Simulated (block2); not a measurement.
# DMRG/ANO-RCC-MB run of Br2 (bromine)

Aim: the vertical ionisation energy of Br2 (bromine) at DMRG/ANO-RCC-MB, from 2 runs. 

Program for the calculation: block2 0.5.4.

3 further runs of the same task are left out: 2 that didn't finish, 1 set aside as unsound or not needed.

## 1. The molecule

Br2: 2 atoms, total charge 0, spin state singlet. As SMILES, `BrBr`. Geometry: relaxed at PBE0-D4/def2-TZVP.

Bond lengths: Br1–Br2 2.281 Å.

## 2. A single-point energy at DMRG/ANO-RCC-MB

File mol.xyz:

```xyz
2
Br2
Br     0.972980    -0.325390     0.498520
Br    -0.972980     0.325390    -0.498520
```

File run_dmrg.py:

```python
import numpy as np
from pyscf import cc, dft, gto, mcscf, mp, scf
from pyblock2._pyscf.ao2mo import integrals as itg
from pyblock2.driver.core import DMRGDriver, SymmetryTypes

geom = "mol.xyz"
mol = gto.M(
    atom=geom,
    basis="ano-rcc-mb",
    verbose=3,
    max_memory=2000,
)
print("basis functions          = %d" % (mol.nao))
mf = scf.RHF(mol)
mf.conv_tol = 1e-10
mf.max_cycle = 200
mf.kernel()
if not mf.converged:
    mf = mf.newton().run(mf.mo_coeff, mf.mo_occ)
print(f"reference energy         = {mf.e_tot:.10f}")
# MP2, CCSD and CCSD(T) with the same frozen core
ref = mf
pt = mp.MP2(ref, frozen=18).run()
mycc = cc.CCSD(ref, frozen=18)
mycc.max_cycle = 150
mycc.kernel()
print(f"E(MP2)                   = {pt.e_tot:.10f}")
if mycc.converged:
    print("E(CCSD)                  = %.10f" % (mycc.e_tot))
    print(f"CCSD(T) total energy     = {mycc.e_tot + mycc.ccsd_t():.10f}")
    print("T1 diagnostic            = %.4f" % (mycc.get_t1_diagnostic()))
# a few density functionals on the same geometry and basis
ks = dft.RKS(mol, xc="wb97x").set(conv_tol=1e-9, verbose=3).run()
if ks.converged:
    print("E(wB97X)                 = %.8f" % (ks.e_tot))
ks = dft.RKS(mol, xc="b3lyp").set(conv_tol=1e-9, verbose=3).run()
if ks.converged:
    print("E(B3LYP)                 = %.8f" % (ks.e_tot))
ks = dft.RKS(mol, xc="tpss").set(conv_tol=1e-9, verbose=3).run()
if ks.converged:
    print(f"E(TPSS)                  = {ks.e_tot:.8f}")
ks = dft.RKS(mol, xc="r2scan").set(conv_tol=1e-9, verbose=3).run()
if ks.converged:
    print("E(r2SCAN)                = %.8f" % (ks.e_tot))
ks = dft.RKS(mol, xc="camb3lyp").set(conv_tol=1e-9, verbose=3).run()
if ks.converged:
    print("E(CAM-B3LYP)             = %.8f" % (ks.e_tot))
# natural orbitals of MP2 give a compact matrix product state
occ_no, mo = mcscf.addons.make_natural_orbitals(mp.MP2(mf, frozen=18).run())
mf.mo_coeff = mo
ncas, n_elec, spin, ecore, h1e, g2e, orb_sym = itg.get_rhf_integrals(mf, ncore=18, ncas=18, pg_symm=False, g2e_symm=1)
dmrg = DMRGDriver(scratch="./tmp", symm_type=SymmetryTypes.SU2, stack_mem=1500 << 20, n_threads=1)
# orbital ordering
idx = dmrg.orbital_reordering(h1e, g2e, method="fiedler")
print("orbital order:", idx.tolist())
h1e = h1e[np.ix_(idx, idx)]
g2e = g2e[np.ix_(idx, idx, idx, idx)]
orb_sym = np.array(orb_sym)[idx]
dmrg.initialize_system(n_sites=ncas, n_elec=n_elec, spin=spin, orb_sym=orb_sym)
mpo = dmrg.get_qc_mpo(h1e=h1e, g2e=g2e, ecore=ecore, iprint=1)
occs = np.array([1.8] * 17 + [0.2] * 1)[idx]
psi = dmrg.get_random_mps(tag="GS", bond_dim=200, nroots=1, occs=occs)
bond_dims = [200] * 3 + [400] * 2
noises = [0.0001] * 3 + [1e-05] * 2 + [0]
thrds = [1e-09] * 5
e = dmrg.dmrg(mpo, psi, n_sweeps=11, tol=1e-06, bond_dims=bond_dims, noises=noises, thrds=thrds, iprint=1)
ms, dws, es = dmrg.get_dmrg_results()
print("discarded weight         = %.3e" % (dws[-1]))
print(f"final energy             = {e:.10f}")
# exact diagonalisation in the same space
ci = mcscf.CASCI(mf, 18, (17, 17))
ci.fix_spin_(ss=0)
ci.fcisolver.conv_tol = 1e-10
ci.fcisolver.max_cycle = 200
ci.kernel()
print(f"FCI energy               = {ci.e_tot:.10f}")
```

On the command line:

```bash
$ python run_dmrg.py
```

Log:

```text
basis functions          = 36
converged SCF energy = -5100.79173625086
reference energy         = -5100.7917362509
E(RMP2) = -5100.80712194583  E_corr = -0.0153856949725488
E(SCS-RMP2) = -5100.81019908483  E_corr = -0.0184628339670586
E(CCSD) = -5100.815142621197  E_corr = -0.0234063703377214
E(MP2)                   = -5100.8071219458
E(CCSD)                  = -5100.8151426212
CCSD(T) correction = -1.61552152771463e-19
CCSD(T) total energy     = -5100.8151426212
T1 diagnostic            = 0.0023
converged SCF energy = -5104.56987751079
E(wB97X)                 = -5104.56987751
converged SCF energy = -5104.51904875272
E(B3LYP)                 = -5104.51904875
converged SCF energy = -5104.27141762395
E(TPSS)                  = -5104.27141762
converged SCF energy = -5104.39606461858
E(r2SCAN)                = -5104.39606462
converged SCF energy = -5104.74778818694
E(CAM-B3LYP)             = -5104.74778819
E(RMP2) = -5100.80712194583  E_corr = -0.0153856949725488
E(SCS-RMP2) = -5100.81019908483  E_corr = -0.0184628339670586
orbital order: [11, 10, 16, 12, 13, 17, 14, 15, 8, 9, 7, 6, 5, 4, 3, 2, 1, 0]
integral symmetrize error =  0.0
integral cutoff error =  0.0
mpo terms =      58736

Build MPO | Nsites =    18 | Nterms =      58736 | Algorithm = FastBIP | Cutoff = 1.00e-20
 Site =     0 /    18 .. Mmpo =    14 DW = 0.00e+00 NNZ =       14 SPT = 0.0000 Tmvc = 0.003 T = 0.008
 Site =     1 /    18 .. Mmpo =    50 DW = 0.00e+00 NNZ =       56 SPT = 0.9200 Tmvc = 0.003 T = 0.011
 Site =     2 /    18 .. Mmpo =    80 DW = 0.00e+00 NNZ =     1020 SPT = 0.7450 Tmvc = 0.004 T = 0.014
 Site =     3 /    18 .. Mmpo =   110 DW = 0.00e+00 NNZ =     1182 SPT = 0.8657 Tmvc = 0.004 T = 0.015
 Site =     4 /    18 .. Mmpo =   148 DW = 0.00e+00 NNZ =     1794 SPT = 0.8898 Tmvc = 0.004 T = 0.018
 Site =     5 /    18 .. Mmpo =   194 DW = 0.00e+00 NNZ =     2466 SPT = 0.9141 Tmvc = 0.005 T = 0.019
 Site =     6 /    18 .. Mmpo =   248 DW = 0.00e+00 NNZ =     3165 SPT = 0.9342 Tmvc = 0.006 T = 0.021
 Site =     7 /    18 .. Mmpo =   310 DW = 0.00e+00 NNZ =     3855 SPT = 0.9499 Tmvc = 0.006 T = 0.023
 Site =     8 /    18 .. Mmpo =   380 DW = 0.00e+00 NNZ =     4500 SPT = 0.9618 Tmvc = 0.007 T = 0.026
 Site =     9 /    18 .. Mmpo =   310 DW = 0.00e+00 NNZ =    25238 SPT = 0.7858 Tmvc = 0.008 T = 0.049
 Site =    10 /    18 .. Mmpo =   248 DW = 0.00e+00 NNZ =     3853 SPT = 0.9499 Tmvc = 0.003 T = 0.015
 Site =    11 /    18 .. Mmpo =   194 DW = 0.00e+00 NNZ =     3168 SPT = 0.9342 Tmvc = 0.002 T = 0.011
 Site =    12 /    18 .. Mmpo =   148 DW = 0.00e+00 NNZ =     2465 SPT = 0.9141 Tmvc = 0.002 T = 0.009
 Site =    13 /    18 .. Mmpo =   110 DW = 0.00e+00 NNZ =     1794 SPT = 0.8898 Tmvc = 0.001 T = 0.006
 Site =    14 /    18 .. Mmpo =    80 DW = 0.00e+00 NNZ =     1183 SPT = 0.8656 Tmvc = 0.001 T = 0.005
 Site =    15 /    18 .. Mmpo =    50 DW = 0.00e+00 NNZ =     1019 SPT = 0.7452 Tmvc = 0.001 T = 0.003
 Site =    16 /    18 .. Mmpo =    14 DW = 0.00e+00 NNZ =       56 SPT = 0.9200 Tmvc = 0.000 T = 0.000
 Site =    17 /    18 .. Mmpo =     1 DW = 0.00e+00 NNZ =       14 SPT = 0.0000 Tmvc = 0.000 T = 0.000
Ttotal =      0.255 Tmvc-total = 0.060 MPO bond dimension =   380 MaxDW = 0.00e+00
NNZ =        56842 SIZE =       602596 SPT = 0.9057

Rank =     0 Ttotal =      0.257 MPO method = FastBipartite bond dimension =     380 NNZ =        56842 SIZE =       602596 SPT = 0.9057

Sweep =    0 | Direction =  forward | Bond dimension =  200 | Noise =  1.00e-04 | Dav threshold =  1.00e-09
Time elapsed =      0.384 | E =   -5100.7963206585 | DW = 9.11665e-21

Sweep =    1 | Direction = backward | Bond dimension =  200 | Noise =  1.00e-04 | Dav threshold =  1.00e-09
Time elapsed =      0.788 | E =   -5100.8148018480 | DE = -1.85e-02 | DW = 5.11730e-21

Sweep =    2 | Direction =  forward | Bond dimension =  200 | Noise =  1.00e-04 | Dav threshold =  1.00e-09
Time elapsed =      1.203 | E =   -5100.8151341137 | DE = -3.32e-04 | DW = 7.72357e-21

Sweep =    3 | Direction = backward | Bond dimension =  400 | Noise =  1.00e-05 | Dav threshold =  1.00e-09
Time elapsed =      1.608 | E =   -5100.8151424746 | DE = -8.36e-06 | DW = 9.83298e-21

Sweep =    4 | Direction =  forward | Bond dimension =  400 | Noise =  1.00e-05 | Dav threshold =  1.00e-09
Time elapsed =      2.007 | E =   -5100.8151426224 | DE = -1.48e-07 | DW = 8.01337e-21

Sweep =    5 | Direction = backward | Bond dimension =  400 | Noise =  0.00e+00 | Dav threshold =  1.00e-07
Time elapsed =      2.347 | E =   -5100.8151426224 | DE = 2.27e-13 | DW = 1.13555e-21

discarded weight         = 1.136e-21
final energy             = -5100.8151426224
CASCI E = -5100.81514262257  E(CI) = -376.471950232369  S^2 = 0.0000000
FCI energy               = -5100.8151426226
```

It took 80 s on 1 thread of Arm Neoverse V1, shared host; peak memory 0.29 GiB.

## 3. The doublet cation: the energy at DMRG/ANO-RCC-MB

File block2_dmrg.py:

```python
import numpy as np
from pyscf import cc, dft, gto, mcscf, mp, scf
from pyblock2._pyscf.ao2mo import integrals as itg
from pyblock2.driver.core import DMRGDriver, SymmetryTypes
from scipy.stats import linregress

mol = gto.M(atom="""
Br     1.83866572    -0.61489798     0.94206627
Br    -1.83866572     0.61489798    -0.94206627
""", basis="ano-rcc-mb", unit="bohr", charge=1, spin=1, verbose=3, max_memory=2000)
print("nao                           : %d" % (mol.nao))
mf = scf.ROHF(mol)
mf.conv_tol = 1e-10
mf.max_cycle = 200
mf.kernel()
if not mf.converged:
    mf = mf.newton().run(mf.mo_coeff, mf.mo_occ)
print("reference energy              : %.10f" % (mf.e_tot))
# MP2, CCSD and CCSD(T) with the same frozen core
ref = scf.UHF(mol).run(mf.make_rdm1(), conv_tol=1e-10)
pt = mp.MP2(ref, frozen=18).run()
mycc = cc.CCSD(ref, frozen=18)
mycc.max_cycle = 150
mycc.kernel()
print("E(MP2)                        : %.10f" % (pt.e_tot))
if mycc.converged:
    print("E(CCSD)                       : %.10f" % (mycc.e_tot))
    print(f"E(CCSD(T))                    : {mycc.e_tot + mycc.ccsd_t():.10f}")
# a few density functionals on the same geometry and basis
ks = dft.UKS(mol, xc="wb97x").set(conv_tol=1e-9, verbose=3).run(mf.make_rdm1())
if ks.converged:
    print(f"E(wB97X)                      : {ks.e_tot:.8f}")
ks = dft.UKS(mol, xc="b3lyp").set(conv_tol=1e-9, verbose=3).run(mf.make_rdm1())
if ks.converged:
    print("E(B3LYP)                      : %.8f" % (ks.e_tot))
ks = dft.UKS(mol, xc="tpss").set(conv_tol=1e-9, verbose=3).run(mf.make_rdm1())
if ks.converged:
    print("E(TPSS)                       : %.8f" % (ks.e_tot))
ks = dft.UKS(mol, xc="r2scan").set(conv_tol=1e-9, verbose=3).run(mf.make_rdm1())
if ks.converged:
    print("E(r2SCAN)                     : %.8f" % (ks.e_tot))
ks = dft.UKS(mol, xc="camb3lyp").set(conv_tol=1e-9, verbose=3).run(mf.make_rdm1())
if ks.converged:
    print("E(CAM-B3LYP)                  : %.8f" % (ks.e_tot))
# CCSD natural orbitals
occ_no, mo = mcscf.addons.make_natural_orbitals(cc.CCSD(mf.to_uhf(), frozen=18).run())
mf.mo_coeff = mo
ncas, n_elec, spin, ecore, h1e, g2e, orb_sym = itg.get_rhf_integrals(mf, ncore=18, ncas=18, pg_symm=False, g2e_symm=1)
dmrg = DMRGDriver(scratch="./tmp", symm_type=SymmetryTypes.SU2, stack_mem=1500 << 20, n_threads=1)
# orbital ordering
idx = dmrg.orbital_reordering(h1e, g2e, method="gaopt")
print("orbital order:", idx.tolist())
h1e = h1e[np.ix_(idx, idx)]
g2e = g2e[np.ix_(idx, idx, idx, idx)]
orb_sym = np.array(orb_sym)[idx]
dmrg.initialize_system(n_sites=ncas, n_elec=n_elec, spin=spin, orb_sym=orb_sym)
mpo = dmrg.get_qc_mpo(h1e=h1e, g2e=g2e, ecore=ecore, iprint=1)
psi = dmrg.get_random_mps(tag="GS", bond_dim=150, nroots=1)
bond_dims = [150] * 4 + [200] * 3
noises = [0.0001] * 4 + [1e-05] * 3 + [0]
thrds = [1e-07] * 7
e = dmrg.dmrg(mpo, psi, n_sweeps=13, tol=1e-06, bond_dims=bond_dims, noises=noises, thrds=thrds, iprint=1)
ms, dws, es = dmrg.get_dmrg_results()
print("discarded weight              : %.3e" % (dws[-1]))
print("total energy                  : %.10f" % (e))
dm1 = dmrg.get_1pdm(psi)
print("NOONs                         :", np.round(np.linalg.eigvalsh(dm1)[::-1], 5).tolist())
c_act = mf.mo_coeff[:, 18:36][:, idx]
dm_ao = c_act @ dm1 @ c_act.T + 2 * mf.mo_coeff[:, :18] @ mf.mo_coeff[:, :18].T
print("dipole moment (debye)         :", np.round(scf.hf.dip_moment(mol, dm_ao, verbose=0), 4).tolist())
print(f"max block entropy             : {max(dmrg.get_bipartite_entanglement(psi)):.4f}")
# extrapolation to zero discarded weight
psi = dmrg.adjust_mps(psi, dot=2)[0]
back = [180, 150, 120, 90]
dmrg.dmrg(mpo, psi, n_sweeps=4 * len(back), tol=0, bond_dims=[m for m in back for _ in range(4)], noises=[0] * (4 * len(back)), thrds=[1e-9] * (4 * len(back)), iprint=1)
ms, dws, es = dmrg.get_dmrg_results()
ms, dws, es = ms[3::4], dws[3::4], np.array(es)[3::4, 0]
fit = linregress(dws, es)
print("M values                      :", np.round(ms, 1).tolist())
print("DW(M)                         :", np.round(dws, 12).tolist())
print("E(M)                          :", np.round(es, 9).tolist())
print(f"extrapolated energy           : {fit.intercept:.8f}")
print("extrapolation error           : %.3e" % (abs(fit.intercept - es.min()) / 5))
# exact diagonalisation in the same space
ci = mcscf.CASCI(mf, 18, (17, 16))
ci.fix_spin_(ss=0.75)
ci.fcisolver.conv_tol = 1e-10
ci.fcisolver.max_cycle = 200
ci.kernel()
print("exact diagonalisation         : %.10f" % (ci.e_tot))
```

On the command line:

```bash
$ python block2_dmrg.py
```

Log:

```text
nao                           : 36
converged SCF energy = -5100.37769986943
reference energy              : -5100.3776998694
converged SCF energy = -5100.37775498554  <S^2> = 0.75021025  2S+1 = 2.0002102
E(UMP2) = -5100.41443804105  E_corr = -0.0366830555113573
E(SCS-UMP2) = -5100.41399881948  E_corr = -0.0362438339449771
E(UCCSD) = -5100.425490017079  E_corr = -0.04773503154214869
E(MP2)                        : -5100.4144380410
E(CCSD)                       : -5100.4254900171
UCCSD(T) correction = -0.000732415733904672
E(CCSD(T))                    : -5100.4262224328
converged SCF energy = -5104.14060457857  <S^2> = 0.75004377  2S+1 = 2.0000438
E(wB97X)                      : -5104.14060458
converged SCF energy = -5104.09830023833  <S^2> = 0.75002084  2S+1 = 2.0000208
E(B3LYP)                      : -5104.09830024

WARN: HOMO -0.568924172228281 >= LUMO -0.568820565784024

WARN: HOMO -0.564087276464728 >= LUMO -0.564032288360763

WARN: HOMO -0.565429406851054 >= LUMO -0.565362700304507

WARN: HOMO -0.565425336451265 >= LUMO -0.565358706450648

WARN: HOMO -0.565425577161567 >= LUMO -0.565358098001749

WARN: HOMO -0.565425561822293 >= LUMO -0.565358101945025

WARN: HOMO -0.563842812877747 >= LUMO -0.565335537425599

WARN: HOMO -0.565424901991566 >= LUMO -0.565358954278239

WARN: HOMO -0.565427290851592 >= LUMO -0.565356356087859

WARN: HOMO -0.565430319103372 >= LUMO -0.56535375426466

WARN: HOMO -0.56137898275153 >= LUMO -0.565329848899608

WARN: HOMO -0.565426448381199 >= LUMO -0.565357634095086

WARN: HOMO -0.552785845813233 >= LUMO -0.565309626314834

WARN: HOMO -0.516041916340623 >= LUMO -0.565223282267965

WARN: HOMO -0.51642311246723 >= LUMO -0.56522416884946

WARN: HOMO -0.528322163753748 >= LUMO -0.565252170991463

WARN: HOMO -0.565429840974455 >= LUMO -0.565354120475865

WARN: HOMO -0.56541557231367 >= LUMO -0.56536866563557

WARN: HOMO -0.565426467419286 >= LUMO -0.5653577258226

WARN: HOMO -0.565426725408593 >= LUMO -0.565357497336762
[... 1 line left out ...]
WARN: HOMO -0.565426477177947 >= LUMO -0.565357772793961
[... 1 line left out ...]
converged SCF energy = -5103.85621583232  <S^2> = 0.75001423  2S+1 = 2.0000142
[... 1 line left out ...]
converged SCF energy = -5103.97379063513  <S^2> = 0.75007773  2S+1 = 2.0000777
[... 1 line left out ...]
converged SCF energy = -5104.3191123433  <S^2> = 0.75002982  2S+1 = 2.0000298
[... 3 lines left out ...]
integral symmetrize error =  0.0
integral cutoff error =  0.0
[... 50 lines left out ...]
discarded weight              : 1.935e-21
total energy                  : -5100.4265578527
[... 1 line left out ...]
dipole moment (debye)         : [0.0001, -0.0, 0.0001]
[... 17 lines left out ...]
Sweep =    5 | Direction = backward | Bond dimension =  150 | Noise =  0.00e+00 | Dav threshold =  1.00e-09
Time elapsed =      5.695 | E =   -5100.4265578610 | DE = -1.14e-13 | DW = 3.54629e-21

Sweep =    6 | Direction =  forward | Bond dimension =  150 | Noise =  0.00e+00 | Dav threshold =  1.00e-09
Time elapsed =      6.648 | E =   -5100.4265578610 | DE = 0.00e+00 | DW = 6.79737e-21

Sweep =    7 | Direction = backward | Bond dimension =  150 | Noise =  0.00e+00 | Dav threshold =  1.00e-09
Time elapsed =      7.588 | E =   -5100.4265578610 | DE = -5.68e-14 | DW = 1.07774e-20

Sweep =    8 | Direction =  forward | Bond dimension =  120 | Noise =  0.00e+00 | Dav threshold =  1.00e-09
Time elapsed =      8.544 | E =   -5100.4265578610 | DE = 1.71e-13 | DW = 7.15922e-21

Sweep =    9 | Direction = backward | Bond dimension =  120 | Noise =  0.00e+00 | Dav threshold =  1.00e-09
Time elapsed =      9.481 | E =   -5100.4265578610 | DE = -1.14e-13 | DW = 9.06560e-21

Sweep =   10 | Direction =  forward | Bond dimension =  120 | Noise =  0.00e+00 | Dav threshold =  1.00e-09
Time elapsed =     10.435 | E =   -5100.4265578610 | DE = -2.27e-13 | DW = 7.14440e-21

Sweep =   11 | Direction = backward | Bond dimension =  120 | Noise =  0.00e+00 | Dav threshold =  1.00e-09
Time elapsed =     11.370 | E =   -5100.4265578610 | DE = -5.68e-14 | DW = 8.60581e-21

Sweep =   12 | Direction =  forward | Bond dimension =   90 | Noise =  0.00e+00 | Dav threshold =  1.00e-09
Time elapsed =     12.328 | E =   -5100.4265578610 | DE = 2.84e-13 | DW = 4.01530e-21

Sweep =   13 | Direction = backward | Bond dimension =   90 | Noise =  0.00e+00 | Dav threshold =  1.00e-09
Time elapsed =     13.267 | E =   -5100.4265578610 | DE = -1.14e-13 | DW = 4.16538e-21

Sweep =   14 | Direction =  forward | Bond dimension =   90 | Noise =  0.00e+00 | Dav threshold =  1.00e-09
Time elapsed =     14.219 | E =   -5100.4265578610 | DE = 0.00e+00 | DW = 3.26176e-21

Sweep =   15 | Direction = backward | Bond dimension =   90 | Noise =  0.00e+00 | Dav threshold =  1.00e-09
Time elapsed =     15.155 | E =   -5100.4265578610 | DE = 1.14e-13 | DW = 3.20352e-21

M values                      : [180, 150, 120, 90]
DW(M)                         : [0.0, 0.0, 0.0, 0.0]
E(M)                          : [-5100.426557861, -5100.426557861, -5100.426557861, -5100.426557861]
extrapolated energy           : -5100.42655786
extrapolation error           : 1.819e-13
CASCI E = -5100.42655786214  E(CI) = -376.050031082686  S^2 = 0.7500000
exact diagonalisation         : -5100.4265578621
```

It took 2.5 min on 1 thread of Arm Neoverse V1, shared host; peak memory 0.41 GiB.

## 4. What came out

Level: DMRG/ANO-RCC-MB, 18 core orbitals frozen.

| quantity | value |
| --- | --- |
| run 1, DMRG/ANO-RCC-MB: total energy | -5100.81514 Eh |
| run 1, DMRG/ANO-RCC-MB: T1 diagnostic of the CCSD step | 0.002 |
| doublet cation: total energy | -5100.42656 Eh |
| vertical ionisation energy (to the doublet cation) | 10.574 eV |

**Reading.** The vertical ionisation energy comes to 10.57 eV (1020 kJ/mol). In a minimal basis such a difference can be off by several eV, whatever the method. The basis (run 1, DMRG/ANO-RCC-MB) was made for a relativistic Hamiltonian, but the run is non-relativistic. The basis (doublet cation) was made for a relativistic Hamiltonian, but the run is non-relativistic.
